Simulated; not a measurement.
# TbCl: the cost of one run

Method: DFT PBE, scalar-relativistic, plane waves, PAW; 4f electrons in the core of a trivalent norm-conserving potential.

### Step 1. The structure to begin with

The structure is cubic, space group F-43m (No. 216). The conventional cell has a = 6.509 Å, b = 6.509 Å, c = 6.509 Å, α = 90.00°, β = 90.00°, γ = 90.00°. Around Tb (site symmetry -43m) lie 4 Cl at 2.82 Å. Cl (site symmetry -43m) is surrounded by 4 Tb at 2.82 Å.

As a file:

```cif
data_structure
_symmetry_space_group_name_H-M 'P 1'
_symmetry_Int_Tables_number 1
_cell_length_a 4.6028
_cell_length_b 4.6028
_cell_length_c 4.6028
_cell_angle_alpha 60.000
_cell_angle_beta 60.000
_cell_angle_gamma 60.000
_cell_volume 68.95
loop_
_atom_site_label
_atom_site_type_symbol
_atom_site_fract_x
_atom_site_fract_y
_atom_site_fract_z
_atom_site_occupancy
Tb1 Tb 0.25000 0.25000 0.25000 1
Cl1 Cl 0.00000 0.00000 0.00000 1
```

Recipe of the guess: species swapped into a database cell of AlSb (F-43m, No. 216), with Tb on the Al sites and Cl on the Sb sites. The dimensions are guesses.

### Step 2. The guess as it stands, on a coarse mesh

Input file input.yaml:

```yaml
crystal:
  lattice:
    - [0.0, 3.25466097, 3.25466097]
    - [3.25466097, 0.0, 3.25466097]
    - [3.25466097, 3.25466097, 0.0]
  atoms:
    - { symbol: Tb, position: [0.25, 0.25, 0.25] }
    - { symbol: Cl, position: [0.0, 0.0, 0.0] }
basis:
  ecutwfc: 690
kpoints:
  mp_grid: { grid: [4, 4, 4] }
hamiltonian:
  xc: pbe
  pseudopotentials:
    kind: paw
    paw: { Tb: "pseudopotentials/pbe/nc/lanthanide_3plus/Tb.nc.paw" }
scf:
  occupations: { method: gaussian, width: 0.1 }
  lower_state_search: "off"
output:
  forces: true
  stress: true
  eigenvalues: true
```

The run is started by

```
> dft run input.yaml --threads 1 --pin off --max-ram 2560MiB --backend cpu --events-out ev --progress --plain --runs-dir out
```

**Question.** How long does this run take on 1 thread of Intel Xeon at 2.50GHz (Skylake/Cascade Lake), shared host, and how much memory does it need?

About 3 s, with a peak of 0.32 GiB.
